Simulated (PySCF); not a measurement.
**One shape, several levels: C8H16 (trans-1,4-Dimethylcyclohexane)**

Aim: a comparison of 3 runs (B3LYP/def2-SVP, M06-L/def2-SVP, PBE0/def2-SVP) of C8H16 (trans-1,4-Dimethylcyclohexane). 

The results are computed with PySCF 2.14.0.

### Step 1. Starting point

C8H16 has 24 atoms, charge 0, and is taken as a singlet. As SMILES, `C[C@H]1CC[C@H](C)CC1`. Geometry: relaxed at PBE0-D4/def2-TZVP. This is one conformer, not always the lowest.

Some bond lengths: C1–C2 1.518 Å, C2–C3 1.524 Å, C3–C4 1.521 Å, C4–C5 1.524 Å, C5–C6 1.518 Å, C5–C7 1.524 Å, C2–C8 1.524 Å, C7–C8 1.521 Å, C1–H9 1.093 Å, C1–H10 1.093 Å, C1–H11 1.095 Å, C2–H12 1.100 Å, C3–H13 1.099 Å, C3–H14 1.095 Å, C4–H15 1.099 Å, C4–H16 1.095 Å. Some angles: C1–C2–C3 111.6°, C1–C2–C8 111.6°, C3–C2–C8 110.0°, C2–C3–C4 112.2°, C3–C4–C5 112.2°, C4–C5–C6 111.6°, C4–C5–C7 110.0°, C6–C5–C7 111.6°, C5–C7–C8 112.2°, C2–C8–C7 112.2°.

### Step 2. The energy at B3LYP/def2-SVP (run 1)

Contents of calc.py:

```python
from pyscf import gto, dft

system = gto.Mole()
system.atom = '''
C      4.369330     1.895943    -2.793242
C      1.790591     0.967974    -1.943489
C      1.902879    -1.745143    -0.982147
C     -0.659042    -2.681578    -0.076742
C     -1.790553    -0.967974     1.943375
C     -4.369141    -1.895943     2.793582
C     -1.903030     1.745086     0.981958
C      0.658853     2.681597     0.076515
H      4.272028     3.824636    -3.527665
H      5.153453     0.689882    -4.276261
H      5.703571     1.893562    -1.212240
H      0.512324     1.000648    -3.582240
H      3.262480    -1.837022     0.584039
H      2.638020    -2.987374    -2.465015
H     -1.969529    -2.764499    -1.684748
H     -0.502100    -4.614012     0.646778
H     -0.512040    -1.000553     3.581938
H     -4.271839    -3.824938     3.527249
H     -5.703893    -1.892769     1.213034
H     -5.152584    -0.690317     4.277319
H     -3.262669     1.836833    -0.584209
H     -2.638171     2.987355     2.464789
H      1.969284     2.764669     1.684540
H      0.501836     4.613993    -0.647118
'''
system.max_memory = 1860
system.spin = 0
system.verbose = 4
system.unit = 'bohr'
system.basis = 'def2-svp'
system.charge = 0
system.build()

mf = dft.RKS(system)
mf.xc = 'b3lyp'
mf.grids.level = 5
mf.conv_tol = 1e-10
mf.kernel()
if not mf.converged:
    mf = mf.newton().run(mf.mo_coeff, mf.mo_occ)

e_tot = mf.e_tot
print('E(%s) = %.9f' % ('B3LYP', e_tot))
```

The run is started by

```console
$ OMP_NUM_THREADS=1 python calc.py
```

The program printed:

```text
PySCF version 2.14.0

[... 92 lines left out ...]
converged SCF energy = -314.283395850704
E(B3LYP) = -314.283395851
```

Wall time 2 min (1 thread of Intel Xeon at 2.70GHz, shared host); peak memory 1.8 GiB.

### Step 3. The energy at M06-L/def2-SVP (run 2)

calc.py, as its differences from that of step 2:

```diff
@@ -1,5 +1,6 @@
+# trans-1,4-Dimethylcyclohexane
 from pyscf import gto, dft
 
-system = gto.Mole()
-system.atom = '''
+mol = gto.M(
+    atom='''
 C      4.369330     1.895943    -2.793242
@@ -28,15 +29,12 @@
 H      0.501836     4.613993    -0.647118
-'''
-system.max_memory = 1860
-system.spin = 0
-system.verbose = 4
-system.unit = 'bohr'
-system.basis = 'def2-svp'
-system.charge = 0
-system.build()
+''',
+    verbose=4,
+    max_memory=1860,
+    basis='def2-svp',
+    unit='bohr',
+)
 
-mf = dft.RKS(system)
-mf.xc = 'b3lyp'
+mf = dft.RKS(mol, xc='m06-l')
+mf.conv_tol = 1e-10
 mf.grids.level = 5
-mf.conv_tol = 1e-10
 mf.kernel()
@@ -45,3 +43,3 @@
 
-e_tot = mf.e_tot
-print('E(%s) = %.9f' % ('B3LYP', e_tot))
+e_final = mf.e_tot
+print('Final energy', e_final)
```

The run is started by

```console
$ OMP_NUM_THREADS=1 python calc.py
```

The program printed:

```text
PySCF version 2.14.0

[... 92 lines left out ...]
converged SCF energy = -314.236847248385
Final energy -314.2368472483848
```

It took 3.2 min on 1 thread of Intel Xeon at 2.70GHz, shared host; peak memory 1.8 GiB.

### Step 4. A single-point energy at PBE0/def2-SVP (run 3)

calc.py, as its differences from that of step 3:

```diff
@@ -1,2 +1 @@
-# trans-1,4-Dimethylcyclohexane
 from pyscf import gto, dft
@@ -30,16 +29,18 @@
 ''',
-    verbose=4,
+    charge=0,
+    unit='bohr',
+    verbose=3,
+    basis='def2-svp',
     max_memory=1860,
-    basis='def2-svp',
-    unit='bohr',
 )
 
-mf = dft.RKS(mol, xc='m06-l')
-mf.conv_tol = 1e-10
-mf.grids.level = 5
-mf.kernel()
-if not mf.converged:
-    mf = mf.newton().run(mf.mo_coeff, mf.mo_occ)
+ks = dft.RKS(mol)
+ks.xc = 'pbe0'
+ks.conv_tol = 1e-10
+ks.grids.level = 5
+ks.kernel()
+if not ks.converged:
+    ks = ks.newton().run(ks.mo_coeff, ks.mo_occ)
 
-e_final = mf.e_tot
-print('Final energy', e_final)
+etot = ks.e_tot
+print('E = %.10f Eh' % etot)
```

The run is started by

```console
$ OMP_NUM_THREADS=1 python calc.py
```

The program printed:

```text
converged SCF energy = -313.901140357917
E = -313.9011403579 Eh
```

Run time: 1.9 min. Hardware: 1 thread of Intel Xeon at 2.70GHz, shared host; peak memory 1.8 GiB.

### Step 5. The series

| run | level | energy (Eh) | dipole moment (D) | HOMO energy (eV) | LUMO energy (eV) | wall time |
| --- | --- | --- | --- | --- | --- | --- |
| 1 | B3LYP/def2-SVP | -314.283396 | 0.00 | -7.94 | 1.52 | 2 min |
| 2 | M06-L/def2-SVP | -314.236847 | 0.00 | -7.06 | 1.89 | 3.2 min |
| 3 | PBE0/def2-SVP | -313.901140 | 0.00 | -8.14 | 1.85 | 1.9 min |

### Step 6. Results

| quantity | value |
| --- | --- |
| run 3: total energy | -313.90114 Eh |
| run 3: dipole moment | 0.00 D |
| run 3: HOMO energy | -8.14 eV |
| run 3: LUMO energy | 1.85 eV |
| run 3: HOMO–LUMO gap | 9.99 eV |

**Reading.** The HOMO–LUMO gap runs from 8.95 eV (M06-L/def2-SVP) to 9.99 eV (PBE0/def2-SVP). Totals of different functionals can't be ranked against each other. All runs together took 7.1 min, the longest 3.2 min.
